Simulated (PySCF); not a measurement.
# HF/def2-SVPD (density fitting, core potential) run of H2Te2

Wanted: localised orbitals of H2Te2. 

Program for the calculation: PySCF 2.14.0.

4 further runs of the same task are left out: 2 for a known fault of the program, 2 set aside as unsound or not needed.

## (1) The molecule

The species is H2Te2 (4 atoms), meant as a singlet with charge 0. The shape comes from GFN2-xTB, which is rough for such elements, and wasn't checked as a minimum.

Bond lengths: Te1–Te2 2.688 Å, Te1–H3 1.648 Å, Te2–H4 1.650 Å. Angles: Te1–Te2–H4 94.5°, Te2–Te1–H3 94.1°.

## (2) Localised orbitals at HF/def2-SVPD (density fitting, core potential)

The input, job.py:

```python
import numpy
from pyscf import gto, lo

mol = gto.Mole()
mol.atom = [
    ('Te', (0.003560, 1.086660, -0.971210)),
    ('Te', (-0.209560, -1.434890, -0.064560)),
    ('H', (-0.966790, 1.715950, 0.202850)),
    ('H', (1.172790, -1.367720, 0.832920)),
]
mol.ecp = {'Te': 'def2-svp'}
mol.verbose = 4
mol.spin = 0
mol.basis = 'def2-svpd'
mol.max_memory = 1860
mol.build()

hf = mol.RHF()
hf = hf.density_fit()
hf.kernel()

e_tot = hf.e_tot
print(f'total energy: {e_tot:.8f} hartree')
occ = hf.mo_coeff[:, 0:mol.nelec[0]]
loc = lo.PM(mol, occ).kernel()
r1 = numpy.einsum('xij,ip,jp->px', mol.intor('int1e_r'), loc, loc)
spread = numpy.einsum('ij,ip,jp->p', mol.intor('int1e_r2'), loc, loc) - (r1 ** 2).sum(1)
centres = r1 * 0.529177
print('orbital  centre (A)  spread (bohr^2)')
for i, (c, s) in enumerate(zip(centres, spread), 1):
    print('%3d %9.4f %9.4f %9.4f %9.4f' % (i, *c, s))
```

The run is started by

```console
OMP_NUM_THREADS=1 python job.py
```

Output:

```text
PySCF version 2.14.0

[INPUT] num. atoms = 4
[INPUT] num. electrons = 50
[INPUT] charge = 0
[INPUT] spin (= nelec alpha-beta = 2S) = 0
[INPUT] symmetry False subgroup None
[INPUT] Mole.unit = angstrom
[INPUT] Symbol           X                Y                Z      unit          X                Y                Z       unit  Magmom
[INPUT]  1 Te     0.003560000000   1.086660000000  -0.971210000000 AA    0.006727425003   2.053489790520  -1.835320909439 Bohr   0.0
[INPUT]  2 Te    -0.209560000000  -1.434890000000  -0.064560000000 AA   -0.396011006664  -2.711549118877  -0.122000718602 Bohr   0.0
[INPUT]  3 H     -0.966790000000   1.715950000000   0.202850000000 AA   -1.826968319968   3.242675543447   0.383330944368 Bohr   0.0
[INPUT]  4 H      1.172790000000  -1.367720000000   0.832920000000 AA    2.216251901629  -2.584616215090   1.573990683673 Bohr   0.0

nuclear repulsion = 136.735826550473
number of shells = 34
number of NR pGTOs = 160
number of NR cGTOs = 86
basis = def2-svpd
ecp = {'Te': 'def2-svp'}

******** <class 'pyscf.df.df_jk.DFRHF'> ********
method = DFRHF
initial guess = minao
damping factor = 0
level_shift factor = 0
DIIS = <class 'pyscf.scf.diis.CDIIS'>
diis_start_cycle = 1
diis_space = 8
diis_damp = 0
SCF conv_tol = 1e-09
SCF conv_tol_grad = None
SCF max_cycles = 50
direct_scf = False
Set gradient conv threshold to 3.16228e-05
Initial guess from minao.
******** <class 'pyscf.df.df.DF'> ********
auxbasis = def2-svp-jkfit
init E= -477.101193570787
  HOMO = -1.30507470977486  LUMO = -1.15795176963694  gap/eV = 4.00342
cycle= 1 E= -533.681329293012  delta_E= -56.6  |g|=  2.6  |ddm|=   11
  HOMO = -0.0893839832568589  LUMO = 0.0381604703673633  gap/eV = 3.47066
cycle= 2 E= -534.917098691422  delta_E= -1.24  |g|= 1.06  |ddm|= 7.94
  HOMO = -0.331828260665301  LUMO = 0.00299283939089534  gap/eV = 9.11095
cycle= 3 E= -535.155419195478  delta_E= -0.238  |g|= 0.103  |ddm|= 1.59
  HOMO = -0.322100644461565  LUMO = 0.0152666245789677  gap/eV = 9.18023
cycle= 4 E= -535.160456401244  delta_E= -0.00504  |g|= 0.028  |ddm|= 0.247
  HOMO = -0.325728969543529  LUMO = 0.0159892447672112  gap/eV = 9.29863
cycle= 5 E= -535.160985829311  delta_E= -0.000529  |g|= 0.0088  |ddm|= 0.0601
  HOMO = -0.325487706690476  LUMO = 0.0166878638822991  gap/eV = 9.31107
cycle= 6 E= -535.161076241331  delta_E= -9.04e-05  |g|= 0.00178  |ddm|= 0.0352
  HOMO = -0.325465097731769  LUMO = 0.0168067168122814  gap/eV = 9.31369
cycle= 7 E= -535.161081062137  delta_E= -4.82e-06  |g|= 0.0005  |ddm|= 0.00767
  HOMO = -0.325517560796696  LUMO = 0.0167745277550537  gap/eV = 9.31424
cycle= 8 E= -535.161081502691  delta_E= -4.41e-07  |g|= 0.000232  |ddm|= 0.00206
  HOMO = -0.325525130121864  LUMO = 0.0167626904801104  gap/eV = 9.31413
cycle= 9 E= -535.161081623053  delta_E= -1.2e-07  |g|= 8.87e-05  |ddm|= 0.00123
  HOMO = -0.325523275622726  LUMO = 0.0167637204657689  gap/eV = 9.31410
cycle= 10 E= -535.161081643455  delta_E= -2.04e-08  |g|= 2.03e-05  |ddm|= 0.000633
  HOMO = -0.325521568727606  LUMO = 0.0167657970841812  gap/eV = 9.31411
cycle= 11 E= -535.161081644266  delta_E= -8.11e-10  |g|= 4.6e-06  |ddm|= 0.000123
  HOMO = -0.325521844817967  LUMO = 0.0167657816155726  gap/eV = 9.31412
Extra cycle  E= -535.161081644288  delta_E= -2.19e-11  |g|= 2.2e-06  |ddm|= 1.21e-05
converged SCF energy = -535.161081644288
total energy: -535.16108164 hartree

******** <class 'pyscf.lo.pipek.PipekMezey'> ********
conv_tol = 1e-06
conv_tol_grad = None
max_cycle = 100
max_stepsize = 0.05
max_iters = 20
kf_interval = 5
kf_trust_region = 5
ah_start_tol = 1000000000.0
ah_start_cycle = 1
ah_level_shift = 0
ah_conv_tol = 1e-12
ah_lindep = 1e-14
ah_max_cycle = 40
ah_trust_region = 3
init_guess = atomic
algorithm = ciah
pop_method = meta_lowdin
exponent = 2
Set conv_tol_grad to 0.000316228
Init f(x)= 22.883187396688  |g|= 0.931809
macro= 1  f(x)= 23.056071111658  delta_f= 0.172884  |g|= 0.291468  3 KF 10 Hx
macro= 2  f(x)= 23.058340800374  delta_f= 0.00226969  |g|= 0.0345134  4 KF 26 Hx
macro= 3  f(x)= 23.058778454466  delta_f= 0.000437654  |g|= 0.00876466  5 KF 29 Hx
macro= 4  f(x)= 23.058814411291  delta_f= 3.59568e-05  |g|= 0.00335799  5 KF 31 Hx
macro= 5  f(x)= 23.058820614676  delta_f= 6.20339e-06  |g|= 0.00112715  6 KF 33 Hx
macro= 6  f(x)= 23.05882285348  delta_f= 2.2388e-06  |g|= 8.69275e-05  6 KF 38 Hx
macro= 7  f(x)= 23.058822861236  delta_f= 7.75549e-09  |g|= 6.61058e-05  1 KF 1 Hx
macro X = 7  f(x)= 23.058822861236  |g|= 6.61058e-05  14 intor 30 KF 168 Hx
orbital  centre (A)  spread (bohr^2)
  1    0.0601    1.0943   -1.1286    2.4285
  2   -0.2822   -1.4892   -0.1009    2.3603
  3    0.0060    1.0974   -0.9855    0.7827
  4   -0.2121   -1.4445   -0.0543    0.7834
  5    0.0752    0.9539   -0.8563    0.9571
  6   -0.2255   -1.4348   -0.0648    0.7825
  7    0.0163    1.0868   -0.9695    0.7805
  8   -0.2082   -1.3010   -0.1564    0.9356
  9   -0.1169   -1.4338   -0.0358    1.1779
 10    0.0015    1.0867   -0.9709    1.0897
 11   -0.2067   -1.4344   -0.0645    1.0888
 12   -0.1162    1.1798   -0.8919    1.0456
 13   -0.3172   -1.4434    0.0910    1.1121
 14   -0.2243   -1.4410   -0.1006    1.0841
 15   -0.0068    1.0788   -0.9984    1.0831
 16   -0.0300    1.0717   -1.0743    1.0103
 17    0.0803    1.1634   -1.0053    1.1432
 18   -0.1823   -1.5779   -0.1526    1.0565
 19    0.1342    1.0602   -1.1146    3.2588
 20   -0.3898   -1.4911   -0.1491    3.2109
 21   -0.6324    1.4873   -0.1946    5.1296
 22    0.6996   -1.3829    0.5230    5.1150
 23   -0.1001   -0.1708   -0.5027   11.7488
 24   -0.0139    1.0473   -0.9323    8.6754
 25   -0.1860   -1.3825   -0.0626    8.6839
```

Run time: 1.6 s. Hardware: 1 thread of Intel Xeon Platinum 8375C at 2.90GHz (Ice Lake), shared host; peak memory 0.15 GiB.

## (3) What came out

Level: HF/def2-SVPD (density fitting, core potential).

| quantity | value |
| --- | --- |
| total energy | -535.16108 Eh |
| dipole moment | 0.43 D |
| HOMO energy | -8.86 eV |
| LUMO energy | 0.46 eV |
| HOMO–LUMO gap | 9.31 eV |
